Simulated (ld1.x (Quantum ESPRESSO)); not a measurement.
# Terbium: generating and testing a TM potential

Task: generate the file, and judge it by its errors in other configurations, its logarithmic derivatives, its ghosts and its cutoff.

Program: ld1.x (Quantum ESPRESSO) 7.5. Reference atom: PBEsol, scalar-relativistic, spherical and spin-unpolarised. All values are calculated.

### Step 1. The atom and the settings

The settings as typed:

```
element                 : terbium (Tb, Z = 65)
type                    : norm-conserving Troullier–Martins (Kleinman–Bylander form)
frozen core             : [Xe]
valence charge          : 11
reference configuration : 4f8.5 5d0.5 6s2 6p0
partial waves           : 6s (bound): rc 3.25 bohr; 5d (bound): rc 2.10 bohr; 4f (bound): rc 1.25 bohr; 6p (bound, empty): rc 4.20 bohr
local potential         : the p channel
core correction         : a·sin(br)/r model core inside 0.75 bohr
```

### Step 2. The generation run

The input, Tb.in:

```
 &input
   title='Tb', zed=65., rel=1, dft='PBESOL', iswitch=3,
   config='[Xe] 4f8.5 5d0.5 6s2 6p0',
   nld=4, rlderiv=4.55, eminld=-2.0, emaxld=5.0, deld=0.02
 /
 &inputp
   pseudotype=2, tm=.true., lloc=1,
   nlcc=.true., rcore=0.75,
   file_pseudopw='Tb.UPF', file_wfcaegen='ae.wfc', file_wfcncgen='nc.wfc', file_beta='beta', file_chi='chi'
 /
4
6S  1  0   2.00   0.00  3.25  3.25  0.0
5D  3  2   0.50   0.00  2.10  2.10  0.0
4F  4  3   8.50   0.00  1.25  1.25  0.0
6P  2  1   0.00   0.00  4.20  4.20  0.0
 &test
   configts(1)='4f8.5 5d0.5 6s2 6p0'
 /
```

Command:

```sh
$ ld1.x < Tb.in > Tb.out
```

The output, Tb.out (without the banner and most projector matrices):

```text
     Program LD1 v.7.5
     --------------------------- All-electron run ----------------------------

     Tb
     scalar relativistic calculation

     atomic number is 65.00
     dft =PBESOL   lsd =0 sic =0 latt =0  beta=0.20 tr2=1.0E-14
     Exchange-correlation= PBESOL
                           (   1   4  10   8   0   0   0)
     mesh =1263 r(mesh) =  99.54529 a.u. xmin = -7.00 dx = 0.01250
     1 Ry =  13.60569312 eV, c = 137.03599908

     n l     nl                  e(Ry)          e(Ha)          e(eV)
     1 0     1S 1( 2.00)     -3810.4621     -1905.2310    -51843.9776
     2 0     2S 1( 2.00)      -631.8807      -315.9403     -8597.1743
     2 1     2P 1( 6.00)      -561.5495      -280.7747     -7640.2697
     3 0     3S 1( 2.00)      -140.3473       -70.1736     -1909.5218
     3 1     3P 1( 6.00)      -118.6622       -59.3311     -1614.4821
     4 0     4S 1( 2.00)       -27.9828       -13.9914      -380.7260
     4 1     4P 1( 6.00)       -20.8389       -10.4194      -283.5275
     3 2     3D 1(10.00)       -90.4021       -45.2010     -1229.9827
     5 0     5S 1( 2.00)        -3.6332        -1.8166       -49.4320
     5 1     5P 1( 6.00)        -1.9413        -0.9707       -26.4127
     4 2     4D 1(10.00)       -11.0366        -5.5183      -150.1612
     4 3     4F 1( 8.50)        -0.4366        -0.2183        -5.9404
     5 2     5D 1( 0.50)        -0.1395        -0.0697        -1.8976
     6 0     6S 1( 2.00)        -0.2944        -0.1472        -4.0053
     6 1     6P 1( 0.00)        -0.0924        -0.0462        -1.2573

     final scf error:  8.5E-15 reached in  28 iterations

     Etot =  -23409.922814 Ry,  -11704.961407 Ha, -318508.225836 eV

     Ekin =   25196.590850 Ry,   12598.295425 Ha,  342817.082844 eV
     Encl =  -57206.861662 Ry,  -28603.430831 Ha, -778339.004305 eV
     Eh   =    9103.856235 Ry,    4551.928118 Ha,  123864.274170 eV
     Exc  =    -503.508236 Ry,    -251.754118 Ha,   -6850.578546 eV

     normalization and overlap integrals

     s(1S/1S) =  1.000000  <r> =   0.0215  <r2> =    0.0006  r(max) =   0.0136
     s(2S/2S) =  1.000000  <r> =   0.0915  <r2> =    0.0099  r(max) =   0.0772
     s(2P/2P) =  1.000000  <r> =   0.0809  <r2> =    0.0080  r(max) =   0.0632
     s(3S/3S) =  1.000000  <r> =   0.2395  <r2> =    0.0655  r(max) =   0.2205
     s(3P/3P) =  1.000000  <r> =   0.2382  <r2> =    0.0657  r(max) =   0.2150
     s(4S/4S) =  1.000000  <r> =   0.5413  <r2> =    0.3308  r(max) =   0.5031
     s(4P/4P) =  1.000000  <r> =   0.5734  <r2> =    0.3740  r(max) =   0.5289
     s(3D/3D) =  1.000000  <r> =   0.2166  <r2> =    0.0551  r(max) =   0.1761
     s(5S/5S) =  1.000000  <r> =   1.3167  <r2> =    1.9521  r(max) =   1.1772
     s(5P/5P) =  1.000000  <r> =   1.5538  <r2> =    2.7498  r(max) =   1.3339
     s(4D/4D) =  1.000000  <r> =   0.6229  <r2> =    0.4503  r(max) =   0.5491
     s(4F/4F) =  1.000000  <r> =   0.8711  <r2> =    1.0267  r(max) =   0.5491
     s(5D/5D) =  1.000000  <r> =   3.0752  <r2> =   11.9285  r(max) =   2.0150
     s(6S/6S) =  1.000000  <r> =   4.0211  <r2> =   18.3876  r(max) =   3.4063
     s(6P/6P) =  1.000000  <r> =   5.6954  <r2> =   37.5219  r(max) =   4.6558

     ------------------------ End of All-electron run ------------------------

     --------------------- Generating NC pseudopotential ---------------------

      Generating local pot.: lloc=1, matching radius rcloc =   4.2000

      Computing core charge for nlcc:

       r > 0.75 : true rho core
       r < 0.75 : rho core = a sin(br)/r    a=  52.42  b=   3.40

      Integrated core pseudo-charge :  23.57

      Wfc   6S  rcut= 3.240  Using Troullier-Martins method

      Wfc   5D  rcut= 2.118  Using Troullier-Martins method

      Wfc   4F  rcut= 1.253  Using Troullier-Martins method

     ------------------- End of pseudopotential generation -------------------

     [... the all-electron block is printed once more ...]


     Computing logarithmic derivative in   4.56940
     Computing logarithmic derivative in   4.56940
     Computing the partial wave expansion
     R is outside the sphere for l=    0 j= 0.00
       no projector for channel:   1
     R is outside the sphere for l=    2 j= 0.00
     R is outside the sphere for l=    3 j= 0.00

     ---------------------- Testing the pseudopotential ----------------------

     Tb
     scalar relativistic calculation

     atomic number is 65.00   valence charge is 11.00
     dft =PBESOL   lsd =0 sic =0 latt =0  beta=0.20 tr2=1.0E-14
     mesh =1263 r(mesh) =  99.54529 xmin = -7.00 dx = 0.01250

     n l     nl             e AE (Ry)        e PS (Ry)    De AE-PS (Ry)
     4 3     4F   1( 8.50)       -0.43661       -0.43660       -0.00001
     3 2     5D   1( 0.50)       -0.13947       -0.13947       -0.00000
     1 0     6S   1( 2.00)       -0.29438       -0.29438        0.00000
     2 1     6P   1( 0.00)       -0.09241       -0.09241        0.00000

     eps = 1.4E-15  iter =  7

     Etot =  -23409.922814 Ry,  -11704.961407 Ha, -318508.225836 eV
     Etotps =  -144.345285 Ry,     -72.172642 Ha,   -1963.917650 eV

     Ekin =     258.652716 Ry,     129.326358 Ha,    3519.149479 eV
     Encl =    -148.548292 Ry,     -74.274146 Ha,   -2021.102475 eV
     Ehrt =      88.961546 Ry,      44.480773 Ha,    1210.383491 eV
     Ecxc =     -79.167945 Ry,     -39.583973 Ha,   -1077.134770 eV
     (Ecc =     -52.567463 Ry,     -26.283731 Ha,    -715.216769 eV)
     Epseu=    -264.243309 Ry,    -132.121655 Ha,   -3595.213375 eV

     ---------------------- End of pseudopotential test ----------------------
```

Wall time 1.7 s (1 thread of Neoverse-V2, shared host). This counts the later configuration tests of the new file too.

All-electron and pseudo partial waves u(r) = r·R(r), from the program's wave files:

```
r (bohr)    5d AE   5d PS
   0.210   0.0798  0.0045
   0.420  -0.2255  0.0334
   0.630  -0.1528  0.1004
   0.840   0.0691  0.2021
   1.050   0.2729  0.3197
   1.260   0.4191  0.4289
   1.470   0.5111  0.5114
   1.680   0.5614  0.5611
   1.890   0.5827  0.5827
   2.100   0.5846  0.5846
   2.310   0.5743  0.5743
   2.520   0.5569  0.5569
   2.730   0.5354  0.5354
   2.940   0.5120  0.5120
   3.150   0.4877  0.4877
   3.360   0.4632  0.4632
   3.570   0.4387  0.4387
   3.780   0.4145  0.4145
   3.990   0.3906  0.3906
   4.200   0.3673  0.3673
   4.410   0.3447  0.3447
   4.620   0.3227  0.3227
   4.830   0.3015  0.3015
   5.040   0.2812  0.2812
   5.250   0.2618  0.2618
   5.460   0.2433  0.2433
```

(Part 1 of 2 ends here.)
